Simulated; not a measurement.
**What each level of theory costs: C8H20O4Si, SMILES CCO[Si](OCC)(OCC)OCC, on Neoverse N1 cores, threads left to the program**

Program: an electronic-structure code. No other job shared the machine, and each run was timed once from launch to exit. Hardware: an Arm Neoverse N1 node (56 of its 64 cores, memory capped at 64 GiB); an Intel Xeon 6975P-C node (Granite Rapids, 96 cores, 192 hardware threads, 360 GiB); a node with eight NVIDIA H100 80GB cards and 96 AMD EPYC 7R13 cores; a node with four NVIDIA GB300 Max-Q cards and 144 Grace (Neoverse V2) cores; a node with four NVIDIA GB200 cards and 144 Grace (Neoverse V2) cores. Times and memory are rounded to two significant figures, and ratios are formed from the unrounded values. A row is a single run, so small differences between rows aren't established. System services beside the runs took up to 5 cores (rounded up). Runs with a thread on every core shared the cores with them. Precision is the program's default, which works at lower precision where that pays. Card memory is the largest of readings taken every 0.4 s, so short peaks can be missed, and it isn't given for runs under about 3 s. It shows what a run took, which needn't be the least that it can run in: the program holds more work at once where threads and free memory allow. The program fits or factors the two-electron integrals of a Gaussian basis by default.

The first rung is HF.

Commands are shown without the flags for output files and display.

```
atoms           : 33
electrons       : 114
basis           : def2-tzvp
basis functions : 529
```

Input used:

```yaml
crystal:
  periodic: [false, false, false]
  atoms:
    - { symbol: C, position_ang: [0.2400, -2.0100, 3.3900] }
    - { symbol: C, position_ang: [0.3100, -0.7800, 2.5100] }
    - { symbol: O, position_ang: [-0.0400, -1.1600, 1.1900] }
    # ... 29 more atoms, left out here ...
    - { symbol: H, position_ang: [3.8100, 1.1300, -1.4800] }
basis:
  gaussian: { orbitals: def2-tzvp }
hamiltonian: { xc: hf }
```

Command for every rung:

```bash
taskset -c 8-63 dft run input.yaml --backend cpu --max-ram 64GiB
```

Lines that stand in the other rungs' inputs in place of, or beside, those above:

```yaml
# PBE
hamiltonian: { xc: pbe }
# r2SCAN
hamiltonian: { xc: r2scan }
# PBE0
hamiltonian: { xc: pbe0 }
# wB97M-V
hamiltonian: { xc: { name: wB97M-V } }
# MP2
correlation: { method: mp2 }
# (no hamiltonian line)
# RPA on PBE0
hamiltonian: { xc: pbe0 }
correlation: { method: rpa }
```

```
      level  wall time  against HF  stage clocks  of them integrals and mean field  outside them  SCF iterations  threads  host memory (GiB)
         HF      3.0 s         1.0         2.9 s                                          0.12 s              11       56                3.0
       PBE0      4.3 s         1.4         4.2 s                                          0.15 s              17       56                3.1
     r2SCAN      5.4 s         1.8         5.2 s                                          0.16 s              20       56                2.0
        MP2      8.2 s         2.7         8.1 s                             6.3 s        0.14 s              15       56                3.6
    wB97M-V       11 s         3.7          11 s                                          0.23 s              19       56                4.2
RPA on PBE0       14 s         4.7          14 s                             8.2 s        0.18 s              22       56                3.9
```

The stage clocks are the program's own, summed: integrals and mean field (with any wait for a card to open) and correlated steps. Outside them lie the rest of start-up, exit and work without a clock of its own.

SCF iterations count the mean-field evaluations that the program logged over all starts and steps, those after a first convergence included. Functionals ending in -V hold the non-local VV10 term, a sum over pairs of grid points whose cost follows the grid and not the basis. Correlated methods freeze the cores.

«workers unbound»: the program didn't bind its workers to cores in this run.

The correlated rungs form their own integrals and mean field, which can cost more than the first rung's, so the added time isn't the cost of correlation alone.

The same inputs on other machines (Xeon 6975P-C cores, threads left to the program: dft run input.yaml --backend cpu; 1 × H100: dft run input.yaml --backend cuda --devices 1; 1 × GB300: dft run input.yaml --backend cuda --devices 1; 1 × GB200: dft run input.yaml --backend cuda --devices 1). Wall time, with the stage clocks in brackets, then large parts of it, card memory and remarks from the log (those on the input that the first machine's log also gives are left out):

| level | Xeon 6975P-C cores | 1 × H100 | 1 × GB300 | 1 × GB200 |
| --- | --- | --- | --- | --- |
| HF | 1.7 s (1.6 s; workers unbound) | 2.2 s (1.1 s) | 2.9 s (2.2 s) | 2.0 s (1.3 s) |
| MP2 | 3.7 s (3.6 s; mean field 3.2 s; workers unbound) | 2.8 s (1.7 s; mean field 1.6 s) | 4.4 s (3.7 s; mean field 3.5 s; 6.9 GiB) | 2.7 s (2.1 s; mean field 2.0 s) |
| PBE | 1.3 s (1.2 s; workers unbound) | 2.6 s (1.5 s) | 4.2 s (3.5 s; 4.2 GiB) | 2.9 s (2.3 s) |
| PBE0 | 2.0 s (1.8 s; workers unbound) | 2.7 s (1.6 s) | 4.8 s (4.2 s; 4.2 GiB) | 2.8 s (2.2 s) |
| RPA on PBE0 | 5.9 s (5.8 s; mean field 4.1 s; workers unbound) | 4.5 s (3.3 s; mean field 2.7 s; 8.9 GiB) | 8.2 s (7.6 s; mean field 6.8 s; 10 GiB) | 4.3 s (3.6 s; mean field 3.3 s; 9.2 GiB) |
| r2SCAN | 1.9 s (1.8 s; workers unbound) | 2.9 s (1.8 s) | 7.1 s (6.3 s; 4.3 GiB) | 3.3 s (2.6 s; 7.2 GiB) |
| wB97M-V | 4.2 s (4.0 s; workers unbound) | 3.9 s (2.7 s; 8.7 GiB) | 12 s (11 s; 5.8 GiB) | 4.2 s (3.5 s; 9.1 GiB) |

On some of these machines the first rung is short, so ratios to it would be rough, and on cards its stage clocks hold the wait for the card to open.

Q: How long does PBE take on Neoverse N1 cores, threads left to the program?

A: 3.0 s, at two digits the same as the first rung, in 21 SCF iterations against 11; peak host memory 1.8 GiB.
